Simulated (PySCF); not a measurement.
# C₃H₁₀OSi: runs on many settings, part 2 of 2

PySCF 2.14.0. Atoms count from 0.

### Step 5. NMR shieldings: PBE0/pcSseg-1

The job: settings as JSON, then the geometry in Å.

```
{"job": {"kind": "nmr", "xc": "PBE0", "basis": "pcSseg-1", "pop": false, "scf": {"conv": 1e-15, "max_cycle": 88}}, "charge": 0, "multiplicity": 1}
C      1.209959    -0.929645    -0.120190
C      0.169141     0.036020     0.445020
C      0.768928     1.434434     0.563694
Si    -1.424802     0.045423    -0.609530
O     -2.057799    -1.446950    -0.759374
H      2.098203    -0.957170     0.511243
H      1.513514    -0.618568    -1.117547
H      0.809562    -1.939010    -0.189071
H     -0.076286    -0.300031     1.461307
H      1.656478     1.423654     1.196063
H      0.050892     2.127987     0.995180
H      1.055020     1.810116    -0.416633
H     -1.159710     0.378511    -2.002018
H     -2.392560     0.947618     0.024333
H     -2.224952    -2.004398    -0.004390
```

Method: GIAO PBE0/pcSseg-1 NMR shielding, non-relativistic, gas phase.

Log:

```text
final grid: 110480 points
cycle   1  E = -484.5934185120  dE =  3.179e-01  |g| = 7.649e-01  |ddm| = 3.222e+00
cycle   2  E = -484.4708114805  dE =  1.226e-01  |g| = 1.112e+00  |ddm| = 1.578e+00
cycle   3  E = -484.7045406947  dE = -2.337e-01  |g| = 9.130e-02  |ddm| = 1.096e+00
cycle   4  E = -484.7059997309  dE = -1.459e-03  |g| = 3.977e-02  |ddm| = 1.044e-01
cycle   5  E = -484.7063852973  dE = -3.856e-04  |g| = 6.221e-03  |ddm| = 3.796e-02
cycle   6  E = -484.7063935558  dE = -8.258e-06  |g| = 2.078e-03  |ddm| = 7.115e-03
cycle   7  E = -484.7063945358  dE = -9.800e-07  |g| = 3.653e-04  |ddm| = 1.659e-03
cycle   8  E = -484.7063945661  dE = -3.025e-08  |g| = 6.863e-05  |ddm| = 4.224e-04
cycle   9  E = -484.7063945672  dE = -1.152e-09  |g| = 1.729e-05  |ddm| = 1.021e-04
cycle  10  E = -484.7063945673  dE = -6.241e-11  |g| = 3.478e-06  |ddm| = 2.118e-05
cycle  11  E = -484.7063945673  dE = -1.023e-12  |g| = 1.283e-06  |ddm| = 4.341e-06
cycle  12  E = -484.7063945673  dE = -1.137e-12  |g| = 5.286e-07  |ddm| = 1.318e-06
cycle  13  E = -484.7063945673  dE =  6.821e-13  |g| = 1.514e-07  |ddm| = 4.951e-07
cycle  14  E = -484.7063945673  dE = -1.364e-12  |g| = 1.178e-08  |ddm| = 1.452e-07
cycle  15  E = -484.7063945673  dE =  7.958e-13  |g| = 2.515e-08  |ddm| = 1.726e-08
cycle  16  E = -484.7063945673  dE = -1.137e-13  |g| = 2.194e-08  |ddm| = 1.429e-08
cycle  17  E = -484.7063945673  dE =  0.000e+00  |g| = 4.509e-09  |ddm| = 2.147e-08
converged SCF energy = -484.7063945673

GIAO shielding tensors (ppm)
atom      isotropic    diamagn.    paramagn.     s11        s22        s33       span
  0 C      166.623     248.248     -81.624    156.825    157.205    185.840     29.015
  1 C      166.507     252.203     -85.696    160.281    165.063    174.177     13.896
  2 C      169.969     247.925     -77.956    156.985    163.291    189.631     32.647
  3 Si     358.716     879.345    -520.629    315.472    350.277    410.400     94.929
  4 O      320.125     387.500     -67.375    286.137    325.129    349.109     62.972
  5 H       30.498      30.656      -0.158     26.249     28.137     37.107     10.858
  6 H       30.880      31.305      -0.425     27.365     28.576     36.699      9.334
  7 H       30.171      31.240      -1.068     25.111     28.919     36.484     11.373
  8 H       30.819      33.521      -2.703     27.026     29.038     36.392      9.366
  9 H       30.566      30.226       0.340     26.496     28.076     37.127     10.631
 10 H       30.642      30.517       0.125     25.802     28.408     37.718     11.916
 11 H       31.132      30.939       0.193     27.274     29.130     36.991      9.717
 12 H       27.212      29.905      -2.693     23.741     26.286     31.610      7.870
 13 H       26.655      29.717      -3.063     22.750     25.805     31.409      8.659
 14 H       31.074      32.032      -0.958     23.115     26.160     43.945     20.830
```

Wall time 12 s (1 thread of Arm Neoverse V2, shared host); peak memory 0.84 GiB.

Despite a needlessly tight threshold, the SCF converged in 17 cycles.

Key values: δ C1 20.4, C0 18.6, Si3 -9.6, O4 16.0, H12 4.78, H5 1.07 ppm (means over like atoms).

### Step 6. J couplings: PBE0/aug-pcSseg-1

Settings changed since step 5:

```diff
@@ -1,2 +1,2 @@
-{"job": {"kind": "nmr", "xc": "PBE0", "basis": "pcSseg-1", "pop": false, "scf": {"conv": 1e-15, "max_cycle": 88}}, "charge": 0, "multiplicity": 1}
+{"job": {"kind": "j", "xc": "PBE0", "basis": "aug-pcSseg-1", "grid": 1, "scf": {"guess": "huckel"}}, "charge": 0, "multiplicity": 1}
 C      1.209959    -0.929645    -0.120190
```

Level: PBE0/aug-pcSseg-1 indirect spin-spin coupling, non-relativistic, gas phase.

Log:

```text
final grid: 51856 points
cycle   1  E = -483.1574945603  dE = -4.410e-01  |g| = 2.557e+00  |ddm| = 8.393e+00
cycle   2  E = -475.5537869734  dE =  7.604e+00  |g| = 4.503e+00  |ddm| = 1.483e+02
cycle   3  E = -484.4648779961  dE = -8.911e+00  |g| = 9.441e-01  |ddm| = 1.479e+02
cycle   4  E = -484.6775664662  dE = -2.127e-01  |g| = 4.157e-01  |ddm| = 3.549e+00
cycle   5  E = -484.7171910281  dE = -3.962e-02  |g| = 9.445e-02  |ddm| = 8.456e-01
cycle   6  E = -484.7192894832  dE = -2.098e-03  |g| = 2.096e-02  |ddm| = 2.363e-01
cycle   7  E = -484.7193854020  dE = -9.592e-05  |g| = 5.912e-03  |ddm| = 8.149e-02
cycle   8  E = -484.7193906819  dE = -5.280e-06  |g| = 2.671e-03  |ddm| = 1.343e-02
cycle   9  E = -484.7193920210  dE = -1.339e-06  |g| = 5.361e-04  |ddm| = 5.704e-03
cycle  10  E = -484.7193920814  dE = -6.040e-08  |g| = 9.269e-05  |ddm| = 1.327e-03
cycle  11  E = -484.7193920836  dE = -2.211e-09  |g| = 3.019e-05  |ddm| = 3.250e-04
cycle  12  E = -484.7193920838  dE = -1.946e-10  |g| = 1.311e-05  |ddm| = 8.090e-05
converged SCF energy = -484.7193920838

Indirect spin-spin couplings (Hz)
  i      j    bonds     total        FC       PSO       DSO        SD
  0 C    1 C    1     48.614    48.677    -0.280     0.218         -
  0 C    2 C    2     -2.249    -2.036    -0.220     0.007         -
  0 C    3 Si   2      2.183     2.002     0.108    -0.009     0.082
  0 C    4 O    3     -0.009    -0.020     0.010     0.001         -
  0 C    5 H    1    143.139   141.188     1.261     0.690         -
  0 C    6 H    1    143.075   141.087     1.262     0.726         -
  0 C    7 H    1    140.394   138.408     1.273     0.713         -
  0 C    8 H    2     -5.296    -5.323     0.111    -0.084         -
  0 C    9 H    3      2.847     2.845    -0.017     0.020         -
  0 C   10 H    3      9.922    10.015     0.349    -0.443         -
  0 C   11 H    3      2.047     2.045    -0.014     0.016         -
  0 C   12 H    3      0.661     0.666     0.008    -0.013         -
  0 C   13 H    3      3.172     3.377     0.205    -0.410         -
  1 C    2 C    1     48.540    48.581    -0.255     0.214         -
  1 C    3 Si   1    -66.869   -67.474     2.189    -0.121    -1.463
  1 C    4 O    2     -0.621    -0.873     0.237     0.016         -
  1 C    5 H    2     -4.093    -4.185     0.193    -0.102         -
  1 C    6 H    2     -3.197    -3.334     0.190    -0.053         -
  1 C    7 H    2     -3.142    -3.227     0.143    -0.058         -
  1 C    8 H    1    141.061   138.621     1.340     1.100         -
  1 C    9 H    2     -4.190    -4.278     0.195    -0.107         -
  1 C   10 H    2     -2.979    -3.074     0.173    -0.077         -
  1 C   11 H    2     -3.189    -3.338     0.211    -0.062         -
  1 C   12 H    2      4.729     4.963    -0.072    -0.163         -
  1 C   13 H    2      8.570     8.818    -0.145    -0.103         -
  1 C   14 H    3     -0.020    -0.021     0.044    -0.042         -
  2 C    3 Si   2     -0.901    -1.019     0.057    -0.011     0.073
  2 C    4 O    3     -0.369    -0.512     0.096     0.047         -
  2 C    5 H    3      2.977     2.972    -0.010     0.015         -
  2 C    6 H    3      2.009     1.998    -0.006     0.017         -
  2 C    7 H    3     10.134    10.220     0.352    -0.438         -
  2 C    8 H    2     -5.943    -5.978     0.125    -0.090         -
  2 C    9 H    1    145.163   143.237     1.245     0.680         -
  2 C   10 H    1    139.495   137.472     1.339     0.683         -
  2 C   11 H    1    141.397   139.383     1.304     0.710         -
  2 C   12 H    3     -0.149    -0.121     0.026    -0.053         -
  2 C   13 H    3     -0.085    -0.093     0.003     0.005         -
  2 C   14 H    4     -0.252    -0.142     0.184    -0.294         -
  3 Si   4 O    1    -10.785    -5.258    -6.013     0.039     0.447
  3 Si   5 H    3    -12.481   -12.471    -0.244     0.269    -0.035
  3 Si   6 H    3     -2.990    -3.128     0.126    -0.041     0.053
  3 Si   7 H    3     -1.566    -1.704     0.119    -0.030     0.049
  3 Si   8 H    2      5.910     5.771     0.249     0.029    -0.139
  3 Si   9 H    3    -16.174   -16.127    -0.266     0.260    -0.041
  3 Si  10 H    3     -2.563    -2.623     0.095    -0.062     0.028
  3 Si  11 H    3     -3.174    -3.201     0.062    -0.052     0.016
  3 Si  12 H    1   -200.845  -201.291     1.148    -0.353    -0.349
  3 Si  13 H    1   -181.739  -182.204     1.105    -0.340    -0.301
  3 Si  14 H    2      2.247     1.496     0.311     0.609    -0.169
  4 O    8 H    3      0.126     0.137    -0.060     0.049         -
  4 O    9 H    4     -0.676    -0.762    -0.094     0.179         -
  4 O   12 H    2    -14.093   -14.113    -0.080     0.099         -
  4 O   13 H    2     -3.578    -3.769    -0.026     0.217         -
  4 O   14 H    1    -99.960   -86.616   -12.904    -0.441         -
  5 H    6 H    2    -13.128   -13.128     2.433    -2.433         -
  5 H    7 H    2    -13.462   -13.451     2.464    -2.474         -
  5 H    8 H    3      3.548     3.496     0.239    -0.187         -
  5 H   10 H    4     -0.308    -0.139     1.355    -1.525         -
  5 H   12 H    4     -0.584    -0.361     1.015    -1.238         -
  5 H   13 H    4      2.151     2.576     1.065    -1.490         -
  6 H    7 H    2    -13.722   -13.767     2.384    -2.338         -
  6 H    8 H    3     10.822    11.081     2.428    -2.687         -
  6 H   10 H    4     -0.244    -0.069     1.384    -1.559         -
  6 H   12 H    4      0.291    -0.002    -0.805     1.098         -
  6 H   13 H    4     -0.593     0.108     0.844    -1.545         -
  6 H   14 H    5     -0.213     0.010     0.918    -1.140         -
  7 H    8 H    3      2.257     2.180     0.285    -0.207         -
  7 H    9 H    4     -0.289    -0.123     1.336    -1.503         -
  7 H   10 H    4      2.360     2.564     1.585    -1.789         -
  7 H   11 H    4     -0.260    -0.083     1.359    -1.535         -
  7 H   12 H    4     -0.251    -0.068     0.221    -0.404         -
  7 H   13 H    4     -0.654     0.069     0.851    -1.574         -
  7 H   14 H    5      0.183     0.012    -0.769     0.940         -
  8 H    9 H    3      4.127     4.078     0.252    -0.203         -
  8 H   10 H    3      2.117     2.043     0.308    -0.233         -
  8 H   11 H    3     11.138    11.396     2.449    -2.707         -
  8 H   12 H    3      3.955     4.940     1.389    -2.374         -
  8 H   13 H    3     -0.107     0.021     0.023    -0.150         -
  9 H   10 H    2    -13.704   -13.683     2.529    -2.551         -
  9 H   11 H    2    -13.226   -13.221     2.467    -2.472         -
  9 H   12 H    4     -0.774    -0.534     1.000    -1.239         -
  9 H   13 H    4     -0.698    -0.516     0.951    -1.133         -
  9 H   14 H    5     -0.358    -0.142     0.802    -1.018         -
 10 H   11 H    2    -13.465   -13.501     2.481    -2.445         -
 10 H   12 H    4     -0.312    -0.051     0.335    -0.595         -
 10 H   13 H    4      0.312    -0.037    -0.864     1.212         -
 10 H   14 H    5     -0.318    -0.010     0.649    -0.956         -
 11 H   13 H    4     -0.265    -0.092     0.293    -0.466         -
 11 H   14 H    5     -0.371     0.022     1.015    -1.408         -
 12 H   13 H    2      8.998    10.388     0.808    -2.198         -
 12 H   14 H    3      8.774     9.784     2.889    -3.899         -
 13 H   14 H    3     -1.354    -0.842     1.037    -1.549         -
```

Wall time 25 s (1 thread of Arm Neoverse V2, shared host); peak memory 0.96 GiB.

The basis is not made for couplings: without tight functions at the nuclei these values are rough.

This run: J(Si3,H12) -191.3 Hz, J(C0,H5) 142.1 Hz, J(C1,H8) 141.1 Hz (means over like pairs).

### Step 7. Run by run: spin-spin couplings

Couplings (Hz), each a mean over the pairs like the one named, with basis size and wall time:

```
                       run  Si3–H12  C0–H5  C1–H8  O4–H14  C1–Si3  C0–C1  Si3–O4  functions  time
PBE0/def2-TZVP in methanol   -165.4  117.8  116.2   -87.0   -51.4   27.6   -20.9        221  28 s
         PBE0/aug-pcSseg-1   -191.3  142.1  141.1  -100.0   -66.9   48.6   -10.8        227  25 s
```

### Step 8. Comparing the runs: NMR shifts

Shifts (ppm) of some atoms, chosen among heavy atoms and hydrogens apart, means over like atoms, with basis size and wall time:

```
          run    C0    C1   H12    H5    H14    Si3      O4  functions   time
    PBE0/MINI  27.0  12.9  3.46  0.79  -1.70  -39.6  -109.1         39  2.5 s
PBE0/pcSseg-1  18.6  20.4  4.78  1.07   0.64   -9.6    16.0        142   12 s
```

### Step 9. Results

This closing draws on all 2 parts.

| quantity | value |
| --- | --- |
| lowest singlet (PBE0/IGLO-II) | 7.09 eV (175 nm), f = 0.001 |
| brightest single state of those computed | state 11, 9.37 eV, f = 0.280 |
| largest coupling of the table (PBE0/def2-TZVP) | ¹J(Si,H) Si3–H12, -165.4 Hz |
| ¹³C shifts against TMS (PBE0/MINI, means over atoms taken as alike) | 27.0, 12.9 ppm |
| ¹H shifts against TMS (PBE0/MINI, means over atoms taken as alike) | 3.46, 0.79, 0.67, -1.70 ppm |
| ²⁹Si shifts against TMS (PBE0/MINI) | -39.6 ppm |
| ¹⁷O shifts against H2O (PBE0/MINI) | -109.1 ppm |
| range of J(Si3,H12), mean over like pairs | -191.3 to -165.4 Hz |
| range of the shift of O4 | -109.1 to 16.0 ppm |
| property runs in this session | 5, of which 0 failed and 1 gave unsound results |

In words: Single values in the summary come from the first run of each kind that ended normally (PBE0/IGLO-II; PBE0/def2-TZVP; PBE0/MINI), which need not be the best level. A minimal basis gives no usable values, so read them as a test of settings alone. The first singlet state (HOMO→LUMO 0.97) lies at 7.09 eV and is weak; of the 25 states computed, the strongest absorption comes from state 11 at 9.37 eV. States above −ε(HOMO) lie where TDDFT describes them poorly and they hang on the basis; the brightest is among them. The basis of PBE0/IGLO-II has no diffuse functions, so Rydberg states are missing and the high states are unreliable. Couplings across rotatable bonds belong to this one conformer; where others are populated, the observed values are averages, and the simulated multiplets take (2 J gauche + J anti)/3 across rotating chain bonds. At PBE0/MINI: The widest tensor belongs to O4: span 407 ppm, with a paramagnetic part of 102 ppm. The coupling Si3–H12, as a mean over pairs of its kind, runs from -191.3 Hz (PBE0/aug-pcSseg-1) to -165.4 Hz (PBE0/def2-TZVP in methanol). Across the 2 runs the shift of O4 moves most, between -109.1 (PBE0/MINI) and 16.0 ppm (PBE0/pcSseg-1). A minimal basis is unusable for shieldings, so that end is no result. Couplings from bases without tight functions are rough.
